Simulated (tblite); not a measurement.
**C4H6B− (SMILES [BH3-]/C=C\C#C): IPEA1-xTB**

What is the energy change on altering one bond length of C4H6B− at IPEA1-xTB? The job is set up through an ASE script.

Program for the calculation: tblite 0.8.0.

7 further runs of the same task are left out: 7 set aside as unsound or not needed.

**1. The structure to begin with**

C4H6B−: 11 atoms, total charge -1, spin state singlet. SMILES: `[BH3-]/C=C\C#C`. Geometry: relaxed at GFN2-xTB.

Bond lengths: B1–C2 1.613 Å, C2–C3 1.341 Å, C3–C4 1.407 Å, C4–C5 1.204 Å, B1–H6 1.222 Å, B1–H7 1.222 Å, B1–H8 1.227 Å, C2–H9 1.096 Å, C3–H10 1.099 Å, C5–H11 1.051 Å. Some angles: B1–C2–C3 128.7°, C2–C3–C4 124.4°, C3–C4–C5 174.6°, B1–C2–H9 117.4°, C3–C2–H9 113.9°, C2–B1–H6 109.6°, C2–B1–H7 109.8°, C2–B1–H8 109.8°, C2–C3–H10 122.4°, C4–C3–H10 113.2°.

**2. A single-point energy at IPEA1-xTB**

The input, job.py:

```python
import json
import numpy as np
from ase import Atoms
from tblite.ase import TBLite
from ase.units import Hartree
from ase.units import Debye

molecule = Atoms(
    symbols=["B", "C", "C", "C", "C", "H", "H", "H", "H", "H", "H"],
    positions=[
        [-1.059930, -0.048310, 1.250770],
        [0.471780, 0.350500, 0.939030],
        [1.132650, 0.294660, -0.226070],
        [0.571720, -0.147350, -1.438650],
        [0.189500, -0.496450, -2.525710],
        [-1.808900, 0.655890, 0.590910],
        [-1.250900, -1.218200, 0.953440],
        [-1.297340, 0.112940, 2.444230],
        [1.075840, 0.723820, 1.774170],
        [2.184350, 0.597490, -0.321390],
        [-0.208770, -0.824990, -3.440730],
    ],
)
start = molecule.get_positions()

molecule.calc = TBLite(method="IPEA1-xTB", charge=-1, multiplicity=1)
print(f"E: {molecule.get_potential_energy() / Hartree:.6f} Eh")
print(f"Dipole: {np.linalg.norm(molecule.get_dipole_moment()) / Debye:.4f} D")
for a, q in zip(molecule, molecule.get_charges()):
    print(f"{a.symbol}{a.index + 1} {q:+.4f}")
json.dump(dict(energy=molecule.get_potential_energy(), forces=molecule.get_forces().tolist(), dipole=molecule.get_dipole_moment().tolist(), charges=molecule.get_charges().tolist(),
               symbols=molecule.get_chemical_symbols(), start=start.tolist(), final=molecule.positions.tolist()), open("results.json", "w"))
```

Run with:

```
$ python job.py
```

What it wrote:

```text
------------------------------------------------------------
  cycle        total energy    energy error   density error
------------------------------------------------------------
      1     -14.74263027696  -1.5115300E+01   6.1190954E-01
      2     -14.73078352501   1.1846752E-02   3.7651903E-01
      3     -14.24035728858   4.9042624E-01   3.2714792E-01
      4     -14.76539692696  -5.2503964E-01   1.7602582E-02
      5     -14.76617211244  -7.7518549E-04   1.4701421E-02
      6     -14.76708104437  -9.0893193E-04   3.2977877E-03
      7     -14.76710931735  -2.8272972E-05   1.1803726E-03
      8     -14.76711224688  -2.9295368E-06   2.8085207E-04
      9     -14.76711241881  -1.7192263E-07   5.4037478E-05
     10     -14.76711242243  -3.6213237E-09   1.0731968E-05
------------------------------------------------------------

 total:                                   0.004 sec
E: -14.767112 Eh
Dipole: 5.9727 D
B1 -0.3291
C2 -0.0491
C3 -0.0510
C4 -0.0389
C5 -0.1185
H6 -0.1297
H7 -0.1303
H8 -0.1450
H9 -0.0182
H10 -0.0146
H11 +0.0245
```

It took 0.14 s on 1 thread of Arm Neoverse V2, shared host.

**3. The distorted shape**

The input, script.py:

```python
import json
import numpy as np
from ase import Atoms
from tblite.ase import TBLite
from ase.units import kcal, mol as mol_
from ase.units import Debye

molecule = Atoms(
    symbols=["B", "C", "C", "C", "C", "H", "H", "H", "H", "H", "H"],
    positions=[
        [-1.059930, -0.048310, 1.250770],
        [0.471780, 0.350500, 0.939030],
        [1.132650, 0.294660, -0.226070],
        [0.571720, -0.147350, -1.438650],
        [0.189500, -0.496450, -2.525710],
        [-1.808900, 0.655890, 0.590910],
        [-1.289170, -1.452643, 0.893856],
        [-1.297340, 0.112940, 2.444230],
        [1.075840, 0.723820, 1.774170],
        [2.184350, 0.597490, -0.321390],
        [-0.208770, -0.824990, -3.440730],
    ],
)
start = molecule.get_positions()

molecule.calc = TBLite(method="IPEA1-xTB", charge=-1)
print(f"E: {molecule.get_potential_energy() / (kcal / mol_):.6f} kcal/mol")
print(f"Dipole: {np.linalg.norm(molecule.get_dipole_moment()) / Debye:.4f} D")
print("Charges:", np.round(molecule.get_charges(), 4))
json.dump(dict(energy=molecule.get_potential_energy(), forces=molecule.get_forces().tolist(), dipole=molecule.get_dipole_moment().tolist(), charges=molecule.get_charges().tolist(),
               symbols=molecule.get_chemical_symbols(), start=start.tolist(), final=molecule.positions.tolist()), open("results.json", "w"))
```

Run with:

```
$ python script.py
```

What it wrote:

```text
------------------------------------------------------------
  cycle        total energy    energy error   density error
------------------------------------------------------------
      1     -14.71446702386  -1.5074537E+01   6.0407608E-01
      2     -14.70465122009   9.8158038E-03   3.7375785E-01
      3     -14.21183912388   4.9281210E-01   3.2584156E-01
      4     -14.73952577207  -5.2768665E-01   1.7771372E-02
      5     -14.74001613205  -4.9035999E-04   1.6973333E-02
      6     -14.74131869061  -1.3025586E-03   3.4662414E-03
      7     -14.74134781960  -2.9128990E-05   1.3415475E-03
      8     -14.74135230899  -4.4893871E-06   2.5945761E-04
      9     -14.74135232951  -2.0520071E-08   1.6603648E-04
     10     -14.74135238643  -5.6920483E-08   1.3475025E-05
------------------------------------------------------------

 total:                                   0.005 sec
E: -9250.338280 kcal/mol
Dipole: 6.1230 D
Charges: [-0.3053 -0.05   -0.0486 -0.0383 -0.1162 -0.1293 -0.1643 -0.1439 -0.0159
 -0.0131  0.0248]
```

Run time: 0.14 s. Hardware: 1 thread of Arm Neoverse V2, shared host.

**4. Results**

Level: IPEA1-xTB.

| quantity | value |
| --- | --- |
| first shape: total energy | -14.76711 Eh |
| first shape: largest force on an atom | 0.822 eV/Å |
| distorted shape: total energy | -14.74135 Eh |
| distorted shape: largest force on an atom | 4.392 eV/Å |
| energy change with the B1–H7 bond stretched from 1.222 to 1.467 Å | 0.701 eV |

What this shows: With the B1–H7 bond stretched from 1.222 to 1.467 Å the energy rises by 0.70 eV (16.2 kcal/mol). The first shape isn't relaxed at this level, so the change isn't measured from a minimum. The largest force (first shape) is 0.82 eV/Å: the shape isn't a stationary point for this species at this level.
